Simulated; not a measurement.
# MnO (R-3m): from the listed cell to zero pressure

Aim: the volume at which the pressure of MnO (R-3m) vanishes.

Method: DFT PBE+U (U_eff = 3.9 eV on Mn 3d), scalar-relativistic, plane waves, PAW.

These runs use a low cutoff (300 eV) and a coarse mesh on purpose, to show what cheap settings give: their numbers aren't properties of the material.

## Step 1: The starting structure

It takes space group R-3m (No. 166, trigonal). The conventional cell has a = 3.149 Å, b = 3.149 Å, c = 7.591 Å, α = 90.00°, β = 90.00°, γ = 120.00°. Mn (site symmetry -3m) is surrounded by 6 O at 2.22 Å. O (site symmetry -3m) has 6 Mn at 2.22 Å as nearest neighbours.

As a file:

```xyz
2
Lattice="1.5746 0.9091 2.5305 -1.5746 0.9091 2.5305 0.0000 -1.8182 2.5305" Properties=species:S:1:pos:R:3 pbc="T T T"
Mn    1.5746    0.9091    2.5305
O     0.0000    0.0000    3.7957
```

The moments start at Mn 5.00 μB.

## Step 2: First run, at the start cell

input.yaml

```yaml
crystal:
  lattice:
    - [1.57461, 0.90910151, 2.53046667]
    - [-1.57461, 0.90910151, 2.53046667]
    - [0.0, -1.81820301, 2.53046667]
  atoms:
    - { symbol: Mn, position: [1.0, 0.0, 0.0], spin: 5.0 }
    - { symbol: O, position: [0.5, 0.5, 0.5] }
basis:
  ecutwfc: 300
  ecutrho_ratio: 4
kpoints:
  mp_grid: { grid: [5, 5, 5] }
hamiltonian:
  xc: pbe
  hubbard: { sites: [{ species: Mn, l: d, u_eff: 3.9 }] }
scf:
  occupations: { method: gaussian, width: 0.05 }
output:
  forces: true
  stress: true
  eigenvalues: true
  populations: true
  hubbard: { sites: [{ species: Mn, l: d }] }
magnetization:
  spin_polarized: true
```

Run with:

```sh
> dft run input.yaml --threads 1 --pin off --max-ram 2560MiB --backend cpu --events-out ev --progress --plain --runs-dir out
```

The program printed:

```text
Warning: basis.ecutwfc = 300 eV is below the records' recommended 420 eV, and the density's cutoff is lower with it unless basis.ecutrho_ratio is high enough to keep the records' density cutoff: compare with a run at a higher cutoff
Warning: basis.ecutrho_ratio = 4 (ecutrho = 1200 eV) is below the records' recommended 1680 eV
Warning: RAYON_NUM_THREADS=1 ignored (pool sized by the plan → 1); use --threads N
Mn: projections on atomic orbitals take those of the free atom [Ne] 3s2 3p6 3d5 4s2, of charge +0.00 (hamiltonian.pseudopotentials.projection_atoms); the dataset's partial waves leave at most 9.0e-7 of an orbital's norm unspanned inside its sphere
O: projections on atomic orbitals take those of the free atom [He] 2s2 2p4, of charge +0.00 (hamiltonian.pseudopotentials.projection_atoms); the dataset's partial waves leave at most 1.9e-8 of an orbital's norm unspanned inside its sphere
Engine: dft, x86_64-unknown-linux-gnu
Pseudopotentials: kind: paw
Pseudopotential: Mn, paw, valence charge 15, recommended cutoff 420 eV (normal), Mn.paw
Pseudopotential: O, paw, valence charge 6, recommended cutoff 420 eV (normal), O.paw
Functional definition: PBE
  parameter kappa = 0.804
  parameter beta = 0.06672455060314922
  exchange = pbe_x(kappa = kappa, mu = beta*pi^2/3)
  correlation = pbe_c(beta = beta)
Crystal: 2 atoms, lattice volume = 21.734 Å³
Basis set: ecut = 300 eV, 259 PW (Γ), exchange–correlation on 36×36×36 points (8 copies of the dense FFT grid, shifted against one another)
Bands: 17, of which v1, the nominal top of the filled ones, is band 11 counted from 1 (10 counted from 0)
Symmetry: 12 space group operations
Space group: R-3m (ITA 166), of the structure as read, at distance tolerance 2.8e-5 Å
Magnetic group: BNS 166.97 (UNI 1327), of the structure as read, at distance tolerance 2.8e-5 Å
k-points: 19 of 125
Non-local potential: Mn, projectors of the file, l = 0: 3, l = 1: 2, l = 2: 3, l = 3: 1
Non-local potential: O, projectors of the file, l = 0: 2, l = 1: 2, l = 2: 1
PAW form: soft (Blöchl's): semilocal exchange-correlation on the pseudo side does not see the compensation charge
PAW one-centre angular grid: Mn, 590 points (default); XC on 64 Gauss nodes
PAW one-centre angular grid: O, 110 points (default); XC on 64 Gauss nodes
Initial density: superposition of atomic densities (chi_scale 0.1, normalization cell, long waves kept (reshape's long-wave potential 0.00 eV rms))
Starting moments: Σ|m| = 5 μB on 1 of 2 sites
Initial wavefunctions: pseudopotential atomic-orbital guess
Functional: x = pbe(κ = 0.804, μ = 0.2195149727645171), c = pbe(β = 0.06672455060314922)
SCF iter   1: F=—  HF=-4465.685465 eV  |F-HF|=—  |Δ(HF+E_count)|=         —  Δρ=9.90e-2 (↑7.81e-2 ↓9.90e-2)  dr2=5.06e0  dr2_m=9.73e-2  M=5.000 μB ∫|m|=5.000 μB  β_m=1.00  ethr=3.10e-3  ⟨swp⟩=3.2  Hψ=2542  notcnv=0
preconditioner: auto → none  [insulator: Δε(μ)=0.268 eV  Ē_g=14.210 eV  σ=0.050 eV  W_gap=1.00  n_scr=8 (ndim 8)  ℏωp=28.7 eV  f_vac=0.000  D(μ)=0.00/eV (n_scr^D=0)  ε∞_Penn≈5.1]
SCF iter   2: F=—  HF=-4464.938722 eV  |F-HF|=—  |Δ(HF+E_count)|=   7.47e-1  Δρ=2.56e-2 (↑2.56e-2 ↓2.44e-2)  dr2=3.99e-1  dr2_m=2.58e-2  M=5.000 μB ∫|m|=5.000 μB  β_m=1.00  ethr=3.10e-3  ⟨swp⟩=2.3  Hψ=1547  notcnv=0  defer=48
SCF iter   3: F=—  HF=-4464.906460 eV  |F-HF|=—  |Δ(HF+E_count)|=   3.23e-2  Δρ=1.28e-2 (↑1.28e-2 ↓1.18e-2)  dr2=8.21e-2  dr2_m=1.27e-3  M=5.000 μB ∫|m|=5.000 μB  β_m=1.00  ethr=1.90e-3  ⟨swp⟩=2.0  Hψ=994  notcnv=0  defer=48
SCF iter   4: F=—  HF=-4464.926603 eV  |F-HF|=—  |Δ(HF+E_count)|=   2.01e-2  Δρ=6.79e-3 (↑6.79e-3 ↓5.69e-3)  dr2=1.09e-2  dr2_m=6.21e-4  M=5.000 μB ∫|m|=5.000 μB  β_m=0.30  ethr=3.91e-4  ⟨swp⟩=2.6  Hψ=1007  notcnv=0  defer=48
Mixer restart at iter 4: flushing history
spin-set hold released at iteration 4 (site moments contracting): the magnetisation degrees of freedom join the quasi-Newton model from the next iteration; the mixer history was flushed
SCF iter   5: F=—  HF=-4464.934678 eV  |F-HF|=—  |Δ(HF+E_count)|=   8.08e-3  Δρ=4.41e-3 (↑4.41e-3 ↓3.72e-3)  dr2=5.06e-3  dr2_m=3.82e-4  M=5.000 μB ∫|m|=5.000 μB  β_m=0.64  ethr=5.19e-5  ⟨swp⟩=1.7  Hψ=775  notcnv=0  defer=48
SCF iter   6: F=—  HF=-4464.945400 eV  |F-HF|=—  |Δ(HF+E_count)|=   1.07e-2  Δρ=2.94e-3 (↑2.38e-3 ↓2.94e-3)  dr2=4.86e-3  dr2_m=7.26e-5  M=5.000 μB ∫|m|=5.000 μB  β_m=0.49  ethr=2.41e-5  ⟨swp⟩=2.0  Hψ=1132  notcnv=0  defer=48
SCF iter   7: F=—  HF=-4464.944174 eV  |F-HF|=—  |Δ(HF+E_count)|=   1.23e-3  Δρ=7.13e-4 (↑7.13e-4 ↓3.47e-4)  dr2=4.55e-5  dr2_m=5.05e-5  M=5.000 μB ∫|m|=5.000 μB  β_m=0.53  ethr=2.31e-5  ⟨swp⟩=2.1  Hψ=899  notcnv=0  defer=48
SCF iter   8: F=—  HF=-4464.944175 eV  |F-HF|=—  |Δ(HF+E_count)|=   1.56e-6  Δρ=2.39e-4 (↑2.14e-4 ↓2.39e-4)  dr2=8.98e-7  dr2_m=9.83e-6  M=5.000 μB ∫|m|=5.000 μB  β_m=0.69  ethr=2.17e-7  ⟨swp⟩=2.3  Hψ=947  notcnv=0  defer=48
SCF iter   9: F=—  HF=-4464.944178 eV  |F-HF|=—  |Δ(HF+E_count)|=   2.54e-6  Δρ=8.85e-5 (↑8.85e-5 ↓2.79e-5)  dr2=6.18e-7  dr2_m=6.29e-7  M=5.000 μB ∫|m|=5.000 μB  β_m=0.64  ethr=4.76e-10  ⟨swp⟩=6.5  Hψ=2996  notcnv=0
SCF iter  10: F=-4464.944178 eV  HF=-4464.944178 eV  |F-HF|=1.91e-9  |Δ(HF+E_count)|=   1.23e-7  Δρ=5.36e-6 (↑5.36e-6 ↓5.23e-6)  dr2=1.39e-9  dr2_m=5.09e-9  M=5.000 μB ∫|m|=5.000 μB  ethr=4.76e-10  ⟨swp⟩=2.8  Hψ=2373  notcnv=0
SCF 1 converged in 10 iterations: F = -4464.944178 eV  dr2 = 1.39e-9
SCF converged after 10 iterations
Magnetization: 5.0000 μB (13.0000 up, 8.0000 down)
Absolute magnetization: 5.0000 μB (∫|ρ↑−ρ↓|, with the PAW one-centre terms)
Spin contamination: 0.0046 ħ² per cell (⟨S²⟩ above its minimum at these occupations)
Per-site moments (μB) at R_I (Å): [(4.275431418571677, 0.9137296422109774), (0.1856027248365054, 0.9137296422109774)]
Free energy (F): -4464.944178 eV
Harris-Foulkes:  -4464.944178 eV  (|F-HF|=1.91e-9)
Internal energy: -4464.944178 eV  (E = F + TS)
E sigma→0 (E₀):  -4464.944178 eV
Entropy (-TS):   -0.000000 eV (-0.000 meV/atom)
Fermi energy:    12.960337 eV
--- Per-component energies (eV) ---
  E_band       = -253.609433
  E_kinetic    = 477.899631
  E_local      = -2221.014163  (includes V_loc(G=0)·N_el)
  E_nonlocal   = 303.203585
  E_hartree    = 891.486245
  E_xc         = -185.659415
  E_vxc        = -237.184930  (∫ρ·V_xc dr)
  E_hubbard    = 0.522030  (on-site DFT+U / exact-exchange correction)
  E_vhub       = -9.208567  (the Hubbard potential's part of the band-sum identity)
  E_paw        = -1467.716196  (= ΣΔE_a)
  E_vpaw       = -350.286805  (= ΣTr[D̂ρ^β])
  E_aug_tail   = 0.009151  (compensation charges beyond the density's cutoff)
  E_ewald      = -2263.675046
  E_smearing   = -0.000000  (= −TS)
  E_closure    = 0.000000  (closes the sum)
  Σ components = -4464.944178   (vs F -4464.944178, Δ=0.00e0)
--- Forces (eV/Å), atoms counted from 1 ---
  atom   1  Mn     0.00000000    -0.00000000     0.00000000
  atom   2  O     -0.00000000     0.00000000    -0.00000000
  max |Σ_I F_I| component: 1.24e-29 eV/Å
--- Stress (GPa, compression-positive) ---
       10.877768       0.000000      -0.000000
        0.000000      10.877768       0.000000
       -0.000000       0.000000      13.886358
  P = ⅓ Tr σ = 11.8806 GPa (118.806 kbar)
--- Band table (eV; the first three rows and the last of 38) ---
  k-point 0 ↑: bands = ["-68.3415", "-37.0674", "-37.0585", "-37.0585", "-6.5125", "8.1608", "8.1608", "8.2165", "8.7457", "8.7457", "10.1484", "10.1484", "10.2386", "13.1022", "27.4864", "29.6864", "29.6864"]
  k-point 1 ↑: bands = ["-68.3394", "-37.0841", "-37.0703", "-37.0631", "-6.1850", "6.9900", "7.4573", "7.5390", "8.5367", "8.5603", "9.5299", "11.4722", "11.4971", "15.1971", "24.3705", "28.2251", "28.4632"]
  k-point 2 ↑: bands = ["-68.3371", "-37.1188", "-37.0743", "-37.0665", "-5.5866", "5.0888", "6.5233", "6.6201", "9.0006", "9.0342", "10.0147", "12.7710", "12.7839", "16.9772", "21.7395", "25.8070", "25.9990"]
  k-point 18 ↓: bands = ["-63.2847", "-32.1916", "-32.1350", "-32.1207", "-5.0578", "7.0815", "8.6555", "9.1643", "16.8123", "17.1187", "17.4061", "17.7725", "18.5357", "20.4774", "23.2117", "24.7466", "27.6472"]
Occupation matrices written to <dir>
--- Löwdin populations: 2 sites ---
  site symbol       q [e]    m [muB]
     0     Mn     13.7502     4.7453
     1      O      7.1336     0.2323
  spilling = 0.005534 (of n_electrons = 21.000000)
--- Occupation matrices: 1 shell (run DFT+U table (all-electron-ortho-atomic); ε = 1.74e-3) ---
  Mn0 d_3D: site group D3d (-3m)
  Mn0 d_3D up     Tr n = 4.9854  λ = 0.995 0.995 0.999 0.999 0.999  [2× xz 0.33 (Eg 1.00) Eg(1.00) | 3× z2 0.33 (T2g 1.00) Eg(0.67)]
  Mn0 d_3D dn     Tr n = 0.2723  λ = 0.030 0.030 0.030 0.090 0.090  [3× z2 0.33 (T2g 1.00) Eg(0.67) | 2× xz 0.33 (Eg 1.00) Eg(1.00)]
  Tr n, λ and their labels are of the run-group-symmetrised matrices; stabiliser: 12 of 24 elements of G0×{1,Θ} (closed), max defect 4.0e-15 at τ = 3.7e-4
```

It took 2 s on 1 thread of Intel Xeon Platinum 8375C at 2.90GHz (Ice Lake), shared host; peak memory 0.34 GiB.

Result: volume 10.867 Å³/atom, pressure 11.88 GPa, gap on the mesh 0.30 eV, moments in the atoms' spheres Mn 4.28; O 0.19 μB.

## Step 3: The same volume, run 2

Edit input.yaml of step 2 so:

```diff
@@ -12,3 +12,3 @@
 kpoints:
-  mp_grid: { grid: [5, 5, 5] }
+  mp_grid: { grid: [6, 6, 6] }
 hamiltonian:
@@ -18,2 +18,3 @@
   occupations: { method: gaussian, width: 0.05 }
+  lower_state_search: "off"
 output:
@@ -26 +27,7 @@
   spin_polarized: true
+checkpoint:
+  read: start.run
+  write: ck
+  compress: false
+  write_wavefunctions: false
+  write_every: 100000
```

start.run holds the state that an earlier run reached from these same starting moments.

Run with:

```sh
> dft run input.yaml --threads 1 --pin off --max-ram 2560MiB --backend cpu --events-out ev --progress --plain --runs-dir out
```

The program printed:

```text
Warning: basis.ecutwfc = 300 eV is below the records' recommended 420 eV, and the density's cutoff is lower with it unless basis.ecutrho_ratio is high enough to keep the records' density cutoff: compare with a run at a higher cutoff
Warning: basis.ecutrho_ratio = 4 (ecutrho = 1200 eV) is below the records' recommended 1680 eV
Warning: RAYON_NUM_THREADS=1 ignored (pool sized by the plan → 1); use --threads N
Mn: projections on atomic orbitals take those of the free atom [Ne] 3s2 3p6 3d5 4s2, of charge +0.00 (hamiltonian.pseudopotentials.projection_atoms); the dataset's partial waves leave at most 9.0e-7 of an orbital's norm unspanned inside its sphere
O: projections on atomic orbitals take those of the free atom [He] 2s2 2p4, of charge +0.00 (hamiltonian.pseudopotentials.projection_atoms); the dataset's partial waves leave at most 1.9e-8 of an orbital's norm unspanned inside its sphere
[... 9 set-up lines as earlier in the session ...]
Crystal: 2 atoms, lattice volume = 21.734 Å³
Basis set: ecut = 300 eV, 259 PW (Γ), exchange–correlation on 36×36×36 points (8 copies of the dense FFT grid, shifted against one another)
Bands: 17, of which v1, the nominal top of the filled ones, is band 11 counted from 1 (10 counted from 0)
[... 2 set-up lines as earlier in the session ...]
Magnetic group: BNS 166.97 (UNI 1327), of the structure as read, at distance tolerance 2.8e-5 Å
k-points: 32 of 216
[... 5 set-up lines as earlier in the session ...]
Initial density: read from a saved state, or passed on in memory by an earlier SCF of this step, an earlier step, the calling program or the single point that the run made first
Stability of the state it starts from, as read at its close in the collinear treatment: not read negative (Ritz values of 1 − χ₀K, real part plus size of imaginary part, from 0.88 to 1.0, by its mixing steps under the symmetry group of the SCF that read it); its run was given moments
Starting moments: Σ|m| = 5 μB on 1 of 2 sites; this step starts from the density that it was given
[... 2 set-up lines as earlier in the session ...]
iter 1 solved again at ethr=4.56e-8 eV; its pass at ethr=3.10e-3 eV (dr2=9.58e-6 eV) is discarded
SCF iter   1: F=—  HF=-4464.951085 eV  |F-HF|=—  |Δ(HF+E_count)|=         —  Δρ=2.14e-4 (↑2.14e-4 ↓1.20e-4)  dr2=1.00e-5  dr2_m=1.26e-6  M=5.000 μB ∫|m|=5.000 μB  β_m=0.30  ethr=4.56e-8  ⟨swp⟩=2.3  Hψ=6801  notcnv=0
preconditioner: auto → none  [insulator: Δε(μ)=0.123 eV  Ē_g=14.581 eV  σ=0.050 eV  W_gap=0.90  n_scr=8 (ndim 8)  ℏωp=28.7 eV  f_vac=0.000  D(μ)=0.05/eV (n_scr^D=0)  ε∞_Penn≈4.9]
SCF iter   2: F=—  HF=-4464.951088 eV  |F-HF|=—  |Δ(HF+E_count)|=   3.58e-6  Δρ=1.36e-4 (↑1.36e-4 ↓9.41e-5)  dr2=2.25e-6  dr2_m=7.21e-7  M=5.000 μB ∫|m|=5.000 μB  β_m=0.41  ethr=4.56e-8  ⟨swp⟩=1.9  Hψ=1203  notcnv=0
SCF iter   3: F=—  HF=-4464.951092 eV  |F-HF|=—  |Δ(HF+E_count)|=   3.97e-6  Δρ=6.86e-5 (↑6.86e-5 ↓4.21e-5)  dr2=6.26e-7  dr2_m=1.99e-7  M=5.000 μB ∫|m|=5.000 μB  β_m=0.49  ethr=1.07e-8  ⟨swp⟩=2.4  Hψ=1444  notcnv=0
SCF iter   4: F=-4464.951094 eV  HF=-4464.951094 eV  |F-HF|=2.52e-8  |Δ(HF+E_count)|=   1.36e-6  Δρ=1.34e-5 (↑1.25e-5 ↓1.34e-5)  dr2=1.55e-8  dr2_m=2.61e-8  M=5.000 μB ∫|m|=5.000 μB  ethr=4.76e-10  ⟨swp⟩=2.4  Hψ=3555  notcnv=0
SCF 1 converged in 4 iterations: F = -4464.951094 eV  dr2 = 1.55e-8
SCF converged after 4 iterations
Magnetization: 5.0000 μB (13.0000 up, 8.0000 down)
Absolute magnetization: 5.0000 μB (∫|ρ↑−ρ↓|, with the PAW one-centre terms)
Spin contamination: 0.0048 ħ² per cell (⟨S²⟩ above its minimum at these occupations)
Per-site moments (μB) at R_I (Å): [(4.275162715295609, 0.9137296422109774), (0.18483381600453713, 0.9137296422109774)]
Free energy (F): -4464.951094 eV
Harris-Foulkes:  -4464.951094 eV  (|F-HF|=2.52e-8)
Internal energy: -4464.951031 eV  (E = F + TS)
E sigma→0 (E₀):  -4464.951062 eV
Entropy (-TS):   -0.000063 eV (-0.032 meV/atom)
Fermi energy:    13.052193 eV
--- Per-component energies (eV) ---
  E_band       = -253.650021
  E_kinetic    = 477.867512
  E_local      = -2220.926451  (includes V_loc(G=0)·N_el)
  E_nonlocal   = 303.175638
  E_hartree    = 891.419277
  E_xc         = -185.660884
  E_vxc        = -237.187160  (∫ρ·V_xc dr)
  E_hubbard    = 0.522846  (on-site DFT+U / exact-exchange correction)
  E_vhub       = -9.206372  (the Hubbard potential's part of the band-sum identity)
  E_paw        = -1467.683071  (= ΣΔE_a)
  E_vpaw       = -350.226203  (= ΣTr[D̂ρ^β])
  E_aug_tail   = 0.009148  (compensation charges beyond the density's cutoff)
  E_ewald      = -2263.675046
  E_smearing   = -0.000063  (= −TS)
  E_closure    = -0.000000  (closes the sum)
  Σ components = -4464.951094   (vs F -4464.951094, Δ=0.00e0)
--- Forces (eV/Å), atoms counted from 1 ---
  atom   1  Mn     0.00000000    -0.00000000     0.00000000
  atom   2  O     -0.00000000     0.00000000     0.00000000
  max |Σ_I F_I| component: 2.10e-29 eV/Å
--- Stress (GPa, compression-positive) ---
       11.187585       0.000000      -0.000000
        0.000000      11.187585       0.000000
       -0.000000       0.000000      13.533492
  P = ⅓ Tr σ = 11.9696 GPa (119.696 kbar)
--- Band table (eV; the first three rows and the last of 64) ---
  k-point 0 ↑: bands = ["-68.3425", "-37.0688", "-37.0593", "-37.0593", "-6.5150", "8.1600", "8.1600", "8.2152", "8.7455", "8.7455", "10.1462", "10.1462", "10.2352", "13.1002", "27.4840", "29.6852", "29.6852"]
  k-point 1 ↑: bands = ["-68.3409", "-37.0794", "-37.0706", "-37.0632", "-6.2815", "7.3458", "7.6722", "7.7492", "8.4718", "8.4885", "9.5381", "11.1891", "11.2187", "14.7336", "25.0306", "28.6764", "28.9363"]
  k-point 2 ↑: bands = ["-68.3385", "-37.1088", "-37.0742", "-37.0652", "-5.7638", "5.5773", "6.7460", "6.8374", "8.8721", "8.8998", "9.8320", "12.4526", "12.4661", "16.6575", "22.2758", "26.4345", "26.6299"]
  k-point 31 ↓: bands = ["-63.2860", "-32.2071", "-32.1191", "-32.1191", "-5.1119", "6.5393", "9.1436", "9.1436", "17.2016", "17.4118", "17.4118", "18.1801", "18.6615", "18.6615", "23.4333", "26.8013", "26.8013"]
Occupation matrices written to <dir>
--- Löwdin populations: 2 sites ---
  site symbol       q [e]    m [muB]
     0     Mn     13.7506     4.7456
     1      O      7.1329     0.2317
  spilling = 0.005548 (of n_electrons = 21.000000)
--- Occupation matrices: 1 shell (run DFT+U table (all-electron-ortho-atomic); ε = 1.92e-3) ---
  Mn0 d_3D: site group D3d (-3m)
  Mn0 d_3D up     Tr n = 4.9850  λ = 0.994 0.994 0.999 0.999 0.999  [2× xz 0.33 (Eg 1.00) Eg(1.00) | 3× z2 0.33 (T2g 1.00) Eg(0.67)]
  Mn0 d_3D dn     Tr n = 0.2724  λ = 0.030 0.031 0.031 0.090 0.090  [3× z2 0.33 (T2g 1.00) Eg(0.67) | 2× xz 0.33 (Eg 1.00) Eg(1.00)]
  Tr n, λ and their labels are of the run-group-symmetrised matrices; stabiliser: 12 of 24 elements of G0×{1,Θ} (closed), max defect 4.0e-15 at τ = 4.1e-4
```

Run time: 1.7 s. Hardware: 1 thread of Intel Xeon Platinum 8375C at 2.90GHz (Ice Lake), shared host; peak memory 0.34 GiB.

In short: volume 10.867 Å³/atom, pressure 11.97 GPa, gap on the mesh 0.12 eV, moments in the atoms' spheres Mn 4.28; O 0.18 μB.

[end of part 1 of 4]
